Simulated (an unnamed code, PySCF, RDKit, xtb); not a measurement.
**GaSiNH3OF: a search for the lowest isomer**

Given the formula GaSiNH3OF and nothing else, which arrangement of the atoms is the most stable in the gas at 298.15 K, and what are its properties?

The funnel: GFN2-xTB relaxations, single points with a density functional, relaxations at B3LYP/6-31G*, harmonic vibrations, and a last energy at a higher level. All values are calculated.

7 further runs of the same task are left out: 7 set aside as unsound or not needed.

### Step 1. Candidates

All bonding patterns within simple valence rules are listed by program: one Lewis structure each, at most two rings and one unusual centre or charged pair. O–O, O–halogen and N–halogen bonds and N–N–N chains are not drawn. That gives 96 candidates, of which 4 could not be built in three dimensions.

c016 [OH][Ga@H-]([F])[N+]#[SiH]; c034 O/N=[SiH]\[GaH][F]; c063 [O-][N@@H+]1[SiH2][Ga]1[F]; c064 [F][Ga@-]12[O][N@@H+]1[SiH2]2; c069 [F][GaH2-][N+]1=[SiH]O1; c070 F[Si]1=[NH+][GaH2-][O]1; c075 O/N=[SiH]/[GaH][F]; c138 O[N@]1[GaH][Si@@H]1F; c144 N=[Si](F)[O][GaH2]; c149 [F][Ga]1[NH][SiH2][O]1; c177 O=[N][GaH][SiH2]F; c180 [F][Ga@H-]1[N@@H+]2O[Si@@H]21; c182 O=[Si]=[NH+][GaH2-][F]; c184 [O-][N@@H+]1[GaH][Si@@H]1F; c192 F[Si@]1([GaH2])NO1; c234 [OH][Ga]1[NH][Si@@H]1F; c241 [F][Ga@@H-]1[O][N+]1=[SiH2]; c256 [OH][GaH]/[N]=[SiH]\F; c257 O/[SiH]=[N]/[GaH][F]; c262 [F][Ga@@-]12[NH2+][Si@@H]1[O]2; c282 [OH][Ga@-]1([F])[NH+]=[SiH]1; c283 F/[SiH]=N\[O][GaH2]; c296 [OH][GaH]/[N]=[SiH]/F; c315 F[Si]1=[N+]([GaH3-])O1; c318 O=[Si]1[NH2+][Ga@@H-]1[F]; c337 F/[SiH]=[N+]1/[O][GaH2-]1; c358 O[Si@@H]1[NH][Ga]1[F]; c365 F[Si@@H]1O[N@]1[GaH2]; c377 F/[SiH]=N/[O][GaH2]; c382 F[SiH2][N@]1[O][GaH]1; c386 [OH][GaH2-][N+]#[Si]F; c412 F[Si@@H]1O[NH][GaH]1; c413 N[Si](=O)[GaH][F]; c421 [F][Ga]1[O]N[SiH2]1; c455 [OH][Ga@@H-]1[NH+]=[Si]1F; c457 O=N[Si@H](F)[GaH2]; c459 [O-]/[NH+]=[Si](\F)[GaH2]; c460 N=[SiH][O][GaH][F]; c461 O=[N][Ga]([F])[SiH3]; c468 F/[SiH]=[N+]1\[O][GaH2-]1; and 52 more.

Candidates are built by distance geometry, with a force field where one applies, in up to four conformers (letters a to d). 5 starts with atoms placed at random are added, to find patterns that the rules miss.

### Step 2. First filter: tight binding

All 146 starts are relaxed the same way. One of them, c256b (enumerated, embedded by distance geometry), in full:

File start.xyz:

```xyz
8
c256b
F     -1.447106     0.313347     2.696560
Ga     0.891681    -0.109852     0.257749
N      0.437918     1.556741     0.933071
O      0.242246    -1.746275     0.515909
Si    -0.691144     1.678494     2.073323
H     -0.679433    -1.703980    -0.000503
H      1.492397     0.238243    -1.165850
H     -1.304422     3.027861     2.230587
```

Started as:

```bash
xtb start.xyz --gfn 2 --opt
```

Output (excerpt; [...] marks lines left out):

```text
* xtb version 6.7.1
[...]
          :  # basis functions                  35          :
[...]
          :  # electrons                        28          :
[...]
          :  Hamiltonian                  GFN2-xTB          :
[...]
          :  net charge                          0          :
          :  unpaired electrons                  0          :
[...]
   *** convergence criteria satisfied after 14 iterations ***
[...]
   *** GEOMETRY OPTIMIZATION CONVERGED AFTER 31 ITERATIONS ***
[...]
   *** convergence criteria satisfied after 3 iterations ***
[...]
         ::                     SUMMARY                     ::
         :::::::::::::::::::::::::::::::::::::::::::::::::::::
         :: total energy             -16.275673640188 Eh    ::
         :: gradient norm              0.000672636485 Eh/a0 ::
         :: HOMO-LUMO gap              3.886454245256 eV    ::
         ::.................................................::
         :: SCC energy               -16.372361735021 Eh    ::
         :: -> isotropic ES            0.076965411075 Eh    ::
         :: -> anisotropic ES          0.010708176933 Eh    ::
         :: -> anisotropic XC         -0.009816277948 Eh    ::
         :: -> dispersion             -0.004691773758 Eh    ::
         :: repulsion energy           0.096688094833 Eh    ::
         :: add. restraining           0.000000000000 Eh    ::
         :: total charge              -0.000000000000 e     ::
         :::::::::::::::::::::::::::::::::::::::::::::::::::::
[...]
        14        2.0000           -0.3890169             -10.5857 (HOMO)
        15                         -0.2461923              -6.6992 (LUMO)
[...]
          | TOTAL ENERGY              -16.275673640188 Eh   |
          | GRADIENT NORM               0.000672636485 Eh/α |
          | HOMO-LUMO GAP               3.886454245256 eV   |
           -------------------------------------------------
[...]
```

### Step 3. Distinct minima at GFN2-xTB

146 of the 146 relaxations converged; 42 ended on a minimum already found. 104 distinct structures remain, the lowest 22 here:

| label | start | SMILES after | spin | energy (kcal/mol) | note |
| --- | --- | --- | --- | --- | --- |
| c609a | drawn | [NH2][SiH]([F])[O][Ga] ‡ | singlet | 0.0 | bonds changed |
| c834b | drawn | [NH2][SiH]([F])[O][Ga] ‡ | singlet | 0.8 | bonds changed |
| c262a | drawn | [F][Ga].[NH2][SiH][O] ‡ | singlet | 4.5 | fell apart |
| c973a | drawn | [F][Ga].[NH2][SiH][O] ‡ | singlet | 4.5 | fell apart |
| c663a | drawn | [F][Ga].[NH2][SiH][O] ‡ | singlet | 4.6 | fell apart |
| c234b | drawn | [F][Ga].[NH][SiH][OH] ‡ | singlet | 23.5 | fell apart |
| c358b | drawn | [F][Ga].[NH][SiH][OH] ‡ | singlet | 24.8 | loosely bound |
| c358a | drawn | [F][Ga].[NH][SiH][OH] ‡ | singlet | 31.4 | fell apart |
| c686a | drawn | [F][GaH]1[NH][SiH][O]1 ‡ | singlet | 36.9 |  |
| c998a | drawn | O=[SiH][NH][GaH][F] | singlet | 40.2 |  |
| c234a | drawn | [NH][SiH][F].[OH][Ga] ‡ | singlet | 45.2 | fell apart |
| c740a | drawn | [NH2][GaH]1([F])[O][Si]1 ‡ | singlet | 45.6 | bonds changed |
| c413a | drawn | N[Si](=O)[GaH][F] | singlet | 46.4 |  |
| c413b | drawn | N[Si](=O)[GaH][F] | singlet | 46.7 |  |
| c612b | drawn | [NH2][Ga]([F])[SiH]=O | singlet | 47.8 |  |
| c834a | drawn | [NH2][Ga][SiH]([O])[F] ‡ | singlet | 49.6 | bonds changed |
| c929a | drawn | [F][SiH]1[NH][GaH][O]1 ‡ | singlet | 53.2 |  |
| c149a | drawn | [F][Ga]1[NH][SiH2][O]1 ‡ | singlet | 53.7 |  |
| c182b | drawn | O=[Si]=[NH+][GaH2-][F] | singlet | 54.6 |  |
| c257b | drawn | O/[SiH]=[N]/[GaH][F] | singlet | 56.7 |  |
| c070a | drawn | [F][Si]1[NH][GaH2][O]1 ‡ | singlet | 56.7 |  |
| c257a | drawn | O/[SiH]=[N]/[GaH][F] | singlet | 57.0 |  |

‡ marks the bonded skeleton alone, with all bonds drawn single: no Lewis structure was assigned that passes a check against the bond lengths.

### Step 4. Screening with a density functional

A choice of the minima (the low ones first, few conformers of a pattern, up to a cap) and the lowest that fell apart get a single point at r2SCAN-D4/def2-SVP on the tight-binding geometry, and one at HF/STO-3G for comparison. The lowest singlets are also tried as triplets at the same geometry (label ending in t). The first, c609a:

File input.yaml:

```yaml
basis:
  gaussian:
    orbitals: def2-SVP
crystal:
  periodic: [false, false, false]
  atoms:
    - symbol: F
      position_ang: [0.342431, 0.563682, -2.961657]
    - symbol: Ga
      position_ang: [1.056281, -3.150162, -1.246999]
    - symbol: "N"
      position_ang: [-1.993793, -0.262819, -2.075009]
    - symbol: O
      position_ang: [0.301742, -1.513355, -1.352168]
    - symbol: Si
      position_ang: [-0.341079, -0.067727, -1.645977]
    - symbol: H
      position_ang: [-2.495847, 0.544638, -2.403320]
    - symbol: H
      position_ang: [-2.582188, -0.827643, -1.486625]
    - symbol: H
      position_ang: [0.002545, 0.845934, -0.566190]
hamiltonian:
  xc: {name: r2SCAN}
  dispersion: d4
scf:
  lower_state_search: off
output: {orbitals: {seedname: orbitals}}
```

Started as:

```bash
dft run input.yaml --threads 2 --pin off --max-ram 4350MiB --events-out events.jsonl --progress --plain --runs-dir runs
```

Output (excerpt; [...] marks lines left out):

```text
Warning: RAYON_NUM_THREADS=2 ignored (pool sized by the plan → 2); use --threads N
Functional definition: r2SCAN
  name "r2SCAN"
[...]
1188 factors; their error is unknown
[...]
mean field -66545.20533168 eV, -2445.4911899789 hartree, gradient 7.2e-6 eV, S^2 0.000000; 0 other end points of the search recorded, 0 dependent functions left out
reference -66545.20534275 eV, -2445.4911903860 hartree; 36, 36 occupied and 71, 71 virtual orbitals, 1188 factors
Total energy: -66545.25432720 eV, -2445.4929905310 hartree
Checks for a lower state left out: stability, starts, cluster_reference, orbital_swaps, neighbouring_geometries, increment
```

Run time: 1.1 s. Hardware: 2 threads of Intel Xeon 6975P-C (Granite Rapids), shared host.

Relative energies in kcal/mol, each column from its lowest structure that stays in one piece:

```
 label                    SMILES     spin  GFN2-xTB  HF/STO-3G  r2SCAN-D4/def2-SVP
 c834b  [NH2][SiH]([F])[O][Ga] ‡  singlet       0.8        0.0                 0.0
 c609a  [NH2][SiH]([F])[O][Ga] ‡  singlet       0.0        1.3                 0.6
 c686a  [F][GaH]1[NH][SiH][O]1 ‡  singlet      36.9       28.8                47.4
 c262a   [F][Ga].[NH2][SiH][O] ‡  singlet       4.5       94.9                48.7
 c358b   [F][Ga].[NH][SiH][OH] ‡  singlet      24.8      124.2                77.1
c834bt  [NH2][SiH]([F])[O][Ga] ‡  triplet         –          –                86.0
c686at  [F][GaH]1[NH][SiH][O]1 ‡  triplet         –          –               145.1
```

‡ marks the bonded skeleton alone, with all bonds drawn single: no Lewis structure was assigned that passes a check against the bond lengths.

### Step 5. Patterns that tight binding lost

Some ordinary bonding patterns rearranged or fell apart under GFN2-xTB. Their starts are relaxed at r2SCAN-D4/def2-SVP instead (label ending in r). The first, c192ar:

File input.yaml:

```yaml
crystal:
  periodic: [false, false, false]
  atoms:
    - {symbol: F, position_ang: [-3.185917, 1.404910, 0.856765]}
    - {symbol: Ga, position_ang: [-2.090320, -1.599666, 0.208731]}
    - {symbol: "N", position_ang: [-0.779113, 0.446409, 2.305309]}
    - {symbol: O, position_ang: [-0.344474, 1.238876, 1.326443]}
    - {symbol: Si, position_ang: [-1.807604, 0.431162, 0.849324]}
    - {symbol: H, position_ang: [-2.292334, -2.564085, 1.505424]}
    - {symbol: H, position_ang: [-1.993259, -2.577330, -1.012931]}
    - {symbol: H, position_ang: [-1.216836, 0.955758, 3.149878]}
basis:
  gaussian:
    orbitals: def2-SVP
scf:
  lower_state_search: off
hamiltonian:
  xc: r2scan
  dispersion: d4
output: {orbitals: {seedname: orbitals}}
relax:
  f_tol: 0.01
```

Started as:

```bash
dft run input.yaml --threads 2 --pin off --max-ram 4350MiB --events-out events.jsonl --progress --plain --runs-dir runs
```

Output (excerpt; [...] marks lines left out):

```text
Warning: RAYON_NUM_THREADS=2 ignored (pool sized by the plan → 2); use --threads N
[...]
[... 2 set-up lines as earlier in the session ...]
[...]
1188 factors; their error is unknown
[...]
mean field -66538.40720327 eV, -2445.2413633681 hartree, gradient 8.9e-6 eV, S^2 0.000000; 0 other end points of the search recorded, 0 dependent functions left out
[...]
reference -66538.40721464 eV, -2445.2413637859 hartree; 36, 36 occupied and 71, 71 virtual orbitals, 1188 factors
[...]
Atom 4 at    -1.828080     0.310967     1.183903 Å, force    -0.002125     0.001999     0.002319 eV/Å
Atom 5 at    -2.407712    -3.078662     1.315210 Å, force    -0.001580    -0.001752     0.001330 eV/Å
Atom 6 at    -2.027878    -2.117745    -1.204854 Å, force    -0.001515     0.000068    -0.000721 eV/Å
Atom 7 at    -1.080994     1.591845     2.966016 Å, force    -0.000271     0.000091     0.001587 eV/Å
Dipole moment:    -0.427782    -0.281333    -0.078322 e Å
Checks for a lower state left out: stability, starts, cluster_reference, orbital_swaps, neighbouring_geometries, increment
```

Wall time 22 s (2 threads of Intel Xeon 6975P-C (Granite Rapids), shared host).

Energies at r2SCAN-D4/def2-SVP after that relaxation, from the lowest structure of the screen (which was not relaxed at this level):

| label | SMILES | spin | energy (kcal/mol) |
| --- | --- | --- | --- |
| c192ar | F[Si@]1([GaH2])NO1 | singlet | 122.8 |
| c234ar | [OH][Ga]1[NH][Si@@H]1F | singlet | 58.9 |
| c358ar | O[Si@@H]1[NH][Ga]1[F] | singlet | 59.1 |
| c365ar | [O][SiH]([F])[N][GaH2] ‡ | singlet | 111.7 |

‡ marks the bonded skeleton alone, with all bonds drawn single: no Lewis structure was assigned that passes a check against the bond lengths.

### Step 6. Relaxing the best candidates

3 candidates are relaxed at B3LYP/6-31G* (chosen among the lowest in one piece). The first, c834b:

File input.yaml:

```yaml
basis:
  gaussian: {orbitals: 6-31G_st_-spherical.json}
crystal:
  periodic: [false, false, false]
  atoms:
    - symbol: F
      position_ang: [-3.235150, -2.060031, 0.435125]
    - symbol: Ga
      position_ang: [-4.251820, 1.894826, 1.017588]
    - symbol: "N"
      position_ang: [-1.115938, -0.963641, 1.806645]
    - symbol: O
      position_ang: [-3.119555, 0.520613, 0.724397]
    - symbol: Si
      position_ang: [-2.220144, -0.796300, 0.505096]
    - symbol: H
      position_ang: [-0.662377, -1.848166, 1.954046]
    - symbol: H
      position_ang: [-1.294935, -0.498518, 2.680567]
    - symbol: H
      position_ang: [-1.537489, -0.785198, -0.773425]
hamiltonian: {xc: {name: B3LYP}}
scf: {lower_state_search: "off"}
relax: {f_tol: 0.003}
```

The basis set 6-31G* is read from a file made from the Basis Set Exchange's data (not shown).

Started as:

```bash
dft run input.yaml --threads 2 --pin off --max-ram 4350MiB --events-out events.jsonl --progress --plain --runs-dir runs
```

Output (excerpt; [...] marks lines left out):

```text
Warning: RAYON_NUM_THREADS=2 ignored (pool sized by the plan → 2); use --threads N
[...]
Functional definition: B3LYP
  name "B3LYP"
[...]
1046 factors; integrals over basis functions are off by at most 4.1e-4 eV
[...]
mean field -66556.83273536 eV, -2445.9184891828 hartree, gradient 6.1e-6 eV, S^2 0.000000; 0 other end points of the search recorded, 0 dependent functions left out
[...]
Atom 4 at    -2.220579    -0.726150     0.574211 Å, force    -0.000522     0.001744     0.002041 eV/Å
Atom 5 at    -0.487323    -1.832426     1.800525 Å, force     0.000444    -0.000124    -0.000236 eV/Å
Atom 6 at    -1.310441    -0.753357     2.778922 Å, force    -0.000556     0.000629     0.000708 eV/Å
Atom 7 at    -1.522005    -0.818292    -0.726600 Å, force    -0.000017    -0.000267     0.000017 eV/Å
Dipole moment:    -0.025035     0.143742     0.217640 e Å
Checks for a lower state left out: stability, starts, cluster_reference, orbital_swaps, neighbouring_geometries, increment
```

It took 40 s on 2 threads of Intel Xeon 6975P-C (Granite Rapids), shared host.

Energy change by step (eV): 0.0000, -0.0325, -0.0450, -0.0470, -0.0528, -0.0556, -0.0556, -0.0589, -0.0614, -0.0626, -0.0635, -0.0640, -0.0644, -0.0647, -0.0651, -0.0655, -0.0654, -0.0656, -0.0658, -0.0658, -0.0659, -0.0659, -0.0659, -0.0659, -0.0659.

After the run. Bond lengths: Ga2–O4 1.844 Å, F1–Si5 1.624 Å, N3–Si5 1.715 Å, O4–Si5 1.634 Å, N3–H6 1.013 Å, N3–H7 1.013 Å, Si5–H8 1.479 Å. Angles: Ga2–O4–Si5 148.0°, F1–Si5–N3 113.1°, F1–Si5–O4 107.3°, N3–Si5–O4 109.0°, F1–Si5–H8 105.2°, N3–Si5–H8 108.6°, O4–Si5–H8 113.6°, Si5–N3–H6 120.6°, Si5–N3–H7 119.8°, H6–N3–H7 111.4°.

### Step 7. After refinement

```
label     spin  r2SCAN-D4/def2-SVP (kcal/mol)  B3LYP/6-31G*, relaxed (kcal/mol)  time                   note
c834b  singlet                            0.0                               0.0  40 s                       
c609a  singlet                            0.6                               0.0  63 s  same minimum as c834b
c686a  singlet                           47.4                              56.5  20 s
```

c834b: Bond lengths: Ga2–O4 1.844 Å, F1–Si5 1.624 Å, N3–Si5 1.715 Å, O4–Si5 1.634 Å, N3–H6 1.013 Å, N3–H7 1.013 Å, Si5–H8 1.479 Å. Angles: Ga2–O4–Si5 148.0°, F1–Si5–N3 113.1°, F1–Si5–O4 107.3°, N3–Si5–O4 109.0°, F1–Si5–H8 105.2°, N3–Si5–H8 108.6°, O4–Si5–H8 113.6°, Si5–N3–H6 120.6°, Si5–N3–H7 119.8°, H6–N3–H7 111.4°.

c609a: Bond lengths: Ga2–O4 1.844 Å, F1–Si5 1.624 Å, N3–Si5 1.715 Å, O4–Si5 1.634 Å, N3–H6 1.013 Å, N3–H7 1.013 Å, Si5–H8 1.479 Å. Angles: Ga2–O4–Si5 148.1°, F1–Si5–N3 113.1°, F1–Si5–O4 107.3°, N3–Si5–O4 109.0°, F1–Si5–H8 105.2°, N3–Si5–H8 108.6°, O4–Si5–H8 113.6°, Si5–N3–H6 120.6°, Si5–N3–H7 119.8°, H6–N3–H7 111.4°.

c686a: Bond lengths: F1–Ga2 1.767 Å, Ga2–N3 2.057 Å, Ga2–O4 2.040 Å, N3–Si5 1.636 Å, O4–Si5 1.586 Å, Ga2–H6 1.560 Å, N3–H7 1.010 Å, Si5–H8 1.476 Å. Some angles: F1–Ga2–N3 108.5°, F1–Ga2–O4 107.5°, N3–Ga2–O4 77.1°, Ga2–N3–Si5 88.0°, Ga2–O4–Si5 90.0°, N3–Si5–O4 104.8°, F1–Ga2–H6 120.2°, N3–Ga2–H6 119.8°, O4–Ga2–H6 115.5°, Ga2–N3–H7 135.0°.

### Step 8. Harmonic analysis of the finalists

The lowest few in one piece go on as finalists. Harmonic vibrations at B3LYP/6-31G* test each finalist and give the zero-point energy and the thermal terms. The first, c834b:

File input.yaml:

```yaml
crystal:
  periodic: [false, false, false]
  atoms:
    - {symbol: F, position_ang: [-3.396575, -1.844861, 0.507291]}
    - {symbol: Ga, position_ang: [-4.475469, 1.735754, 0.758493]}
    - {symbol: N, position_ang: [-1.085981, -1.015898, 1.826866]}
    - {symbol: O, position_ang: [-2.939036, 0.718815, 0.830331]}
    - {symbol: Si, position_ang: [-2.220579, -0.726150, 0.574211]}
    - {symbol: H, position_ang: [-0.487323, -1.832426, 1.800525]}
    - {symbol: H, position_ang: [-1.310441, -0.753357, 2.778922]}
    - {symbol: H, position_ang: [-1.522005, -0.818292, -0.726600]}
basis:
  gaussian:
    orbitals: 6-31G_st_-spherical.json
hamiltonian:
  xc: {name: B3LYP}
scf:
  lower_state_search: "off"
phonons: {}
```

The basis set 6-31G* is read from a file made from the Basis Set Exchange's data (not shown).

Started as:

```bash
dft run input.yaml --threads 2 --pin off --max-ram 4350MiB --events-out events.jsonl --progress --plain --runs-dir runs
```

Output (excerpt; [...] marks lines left out):

```text
Warning: RAYON_NUM_THREADS=2 ignored (pool sized by the plan → 2); use --threads N
[... 2 set-up lines as earlier in the session ...]
[...]
1047 factors; integrals over basis functions are off by at most 4.4e-4 eV
[...]
mean field -66556.89863546 eV, -2445.9209109669 hartree, gradient 5.6e-6 eV, S^2 0.000000; 0 other end points of the search recorded, 0 dependent functions left out
[...]
Atom 6 at    -1.310441    -0.753357     2.778922 Å, force    -0.000380     0.000652     0.000815 eV/Å
Atom 7 at    -1.522005    -0.818292    -0.726600 Å, force    -0.000001    -0.000262     0.000044 eV/Å
Dipole moment:    -0.025034     0.143743     0.217641 e Å
Vibrations: 30.56 48.38 164.17 240.48 327.47 371.62 414.99 467.30 752.43 830.36 891.15 920.67 955.03 1009.27 1618.36 2297.64 3564.38 3658.37 cm⁻¹, zero-point energy 1.150735 eV
Checks for a lower state left out: stability, starts, cluster_reference, orbital_swaps, neighbouring_geometries, increment
```

It took 61 s on 2 threads of Intel Xeon 6975P-C (Granite Rapids), shared host.

### Step 9. Thermal terms of the finalists

At 298.15 K and 1 atm, ideal gas, rigid rotor and harmonic oscillator:

```csv
label,SMILES,spin,point group,lowest mode (cm⁻¹),zero-point (kcal/mol),G − E (kcal/mol)
c834b,[NH2][SiH]([F])[O][Ga] ‡,singlet,C1,31,26.5,4.7
c686a,[F][GaH]1[NH][SiH][O]1 ‡,singlet,C1,116,23.3,3.4
```

Chiral structures get −RT ln 2 for their mirror image.

‡ marks the bonded skeleton alone, with all bonds drawn single: no Lewis structure was assigned that passes a check against the bond lengths.

### Step 10. The final energy

Each finalist gets a single point at CCSD(T)/def2-SVP + MP2/def2-TZVPP - MP2/def2-SVP.

c834b, CCSD(T)/def2-SVP:

input.yaml, as its differences from that of step 8:

```diff
@@ -5,3 +5,3 @@
     - {symbol: Ga, position_ang: [-4.475469, 1.735754, 0.758493]}
-    - {symbol: N, position_ang: [-1.085981, -1.015898, 1.826866]}
+    - {symbol: "N", position_ang: [-1.085981, -1.015898, 1.826866]}
     - {symbol: O, position_ang: [-2.939036, 0.718815, 0.830331]}
@@ -13,7 +13,5 @@
   gaussian:
-    orbitals: 6-31G_st_-spherical.json
-hamiltonian:
-  xc: {name: B3LYP}
-scf:
-  lower_state_search: "off"
-phonons: {}
+    orbitals: def2-SVP
+correlation:
+  method: ccsd_t
+  frozen_orbitals: {F: 1, O: 1, Ga: 9, H: 0, Si: 5, "N": 1}
```

Started as:

```bash
dft run input.yaml --threads 2 --pin off --max-ram 4350MiB --events-out events.jsonl --progress --plain --runs-dir runs
```

Output (excerpt; [...] marks lines left out):

```text
Warning: RAYON_NUM_THREADS=2 ignored (pool sized by the plan → 2); use --threads N
Functional definition: HF
  name "HF"
[...]
1037 factors; integrals over basis functions are off by at most 1.2e-3 eV
[...]
mean field -66459.84204656 eV, -2442.3541471123 hartree, gradient 5.5e-6 eV, S^2 0.000000; 0 other end points of the search recorded, 0 dependent functions left out
17 core orbitals not correlated: weight in the atoms' cores, before any rotation towards them, 1.000 or more for the frozen orbitals, at most 0.000 for the correlated occupied ones
reference -66459.84204656 eV, -2442.3541471123 hartree; 19, 19 occupied and 71, 71 virtual orbitals, 1037 factors
second order -22.29802829 eV of doubles, -0.00000000 eV of singles
cycle   1  -21.99788988 eV  change    3.0e-1 eV  update   1.3e-1
[...]
cycle  10  -22.78923446 eV  change   -2.1e-5 eV  update   1.2e-5
perturbative correction -0.57289646 eV, -0.0210535567 hartree
Total energy: -66483.20417749 eV, -2443.2126895883 hartree
```

Run time: 5.7 s. Hardware: 2 threads of Intel Xeon 6975P-C (Granite Rapids), shared host.

[end of part 1 of 2]
